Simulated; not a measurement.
# Zr3AlN: a trial structure relaxed

The task: take a trial cell of Zr3AlN to zero force and stress.

Program: an electronic-structure code. Level of theory: DFT PBE, scalar-relativistic, plane waves, PAW. These are calculated values, not measurements.

### 1 The structure to begin with

Symmetry: P-6m2, No. 187, hexagonal system. Conventional cell: a = 4.049 Å, b = 4.049 Å, c = 5.822 Å, α = 90.00°, β = 90.00°, γ = 120.00°. Zr (site symmetry 3m) is surrounded by 1 Al at 1.74 Å. Zr (site symmetry -6m2) has 3 Al at 2.34 Å as nearest neighbours. Al (site symmetry -6m2) has 2 Zr at 1.74 Å as nearest neighbours. N (site symmetry -6m2) has 6 Zr at 2.61 Å as nearest neighbours.

As a file:

```cif
data_structure
_symmetry_space_group_name_H-M 'P-6m2'
_symmetry_Int_Tables_number 187
_cell_length_a 4.0494
_cell_length_b 4.0494
_cell_length_c 5.8220
_cell_angle_alpha 90.000
_cell_angle_beta 90.000
_cell_angle_gamma 120.000
_cell_volume 82.68
loop_
_atom_site_label
_atom_site_type_symbol
_atom_site_symmetry_multiplicity
_atom_site_Wyckoff_symbol
_atom_site_fract_x
_atom_site_fract_y
_atom_site_fract_z
_atom_site_occupancy
Zr1 Zr 2 g 0.00000 0.00000 0.70083 1
Zr2 Zr 1 e 0.66667 0.33333 0.00000 1
Al1 Al 1 a 0.00000 0.00000 0.00000 1
N1 N 1 d 0.33333 0.66667 0.50000 1
```

Recipe of the guess: random cell by space group and Wyckoff sites (P-6m2, No. 187). The dimensions are guesses.

### 2 The guess as it stands, on a coarse mesh

Input file input.yaml:

```yaml
crystal:
  lattice:
    - [4.04938108, 0.0, 0.0]
    - [-2.02469054, 3.50686688, 0.0]
    - [0.0, 0.0, 5.82196512]
  atoms:
    - { symbol: Zr, position: [0.0, 0.0, 0.7008325] }
    - { symbol: Zr, position: [0.0, 0.0, 0.2991675] }
    - { symbol: Zr, position: [0.66666667, 0.33333333, 0.0] }
    - { symbol: Al, position: [0.0, 0.0, 0.0] }
    - { symbol: "N", position: [0.33333333, 0.66666667, 0.5] }
basis:
  ecutwfc: 420
kpoints:
  mp_grid: { grid: [6, 6, 4] }
hamiltonian:
  xc: pbe
scf:
  occupations: { method: gaussian, width: 0.1 }
  lower_state_search: "off"
output:
  forces: true
  stress: true
  eigenvalues: true
```

Command:

```bash
$ dft run input.yaml --threads 1 --pin off --max-ram 2560MiB --backend cpu --events-out ev --progress --plain --runs-dir out
```

The program printed, cut to the lines that bear on the results:

```text
[...]
SCF converged after 8 iterations
Free energy (F): -13450.937344 eV
[...]
E sigma→0 (E₀):  -13450.925895 eV
Entropy (-TS):   -0.022900 eV (-4.580 meV/atom)
Fermi energy:    13.571649 eV
[...]
--- Forces (eV/Å), atoms counted from 1 ---
  atom   1  Zr    -0.00000000    -0.00000000   -23.66628173
  atom   2  Zr    -0.00000000    -0.00000000    23.66628173
  atom   3  Zr     0.00000000     0.00000000     0.00000000
  atom   4  Al    -0.00000000    -0.00000000     0.00000000
  atom   5  N     -0.00000000    -0.00000000     0.00000000
[...]
--- Stress (GPa, compression-positive) ---
       14.289243       0.000000      -0.000000
        0.000000      14.289243      -0.000000
       -0.000000      -0.000000     198.959252
  P = ⅓ Tr σ = 75.8459 GPa (758.459 kbar)
--- Band table (eV; the first three rows and the last of 21) ---
  k-point 0: bands = ["-35.3980", "-34.7851", "-34.1058", "-15.5780", "-13.3094", "-13.3094", "-12.8828", "-12.7917", "-12.7917", "-12.3345", "-12.3345", "-12.1184", "0.5192", "7.9321", "9.8748", "9.8748", "10.3373", "10.8182", "10.8182", "11.4369", "12.8143", "12.8143", "14.5122", [...]
[...]
```

Run time: 2.8 s. Hardware: 1 thread of Intel Xeon Platinum 8488C (Sapphire Rapids), shared host; peak memory 0.39 GiB.

The probe gives pressure 75.8 GPa, largest force 23.67 eV/Å, gap on this mesh none (metal). A cheap, loose relaxation comes first.

[end of part 1 of 4]
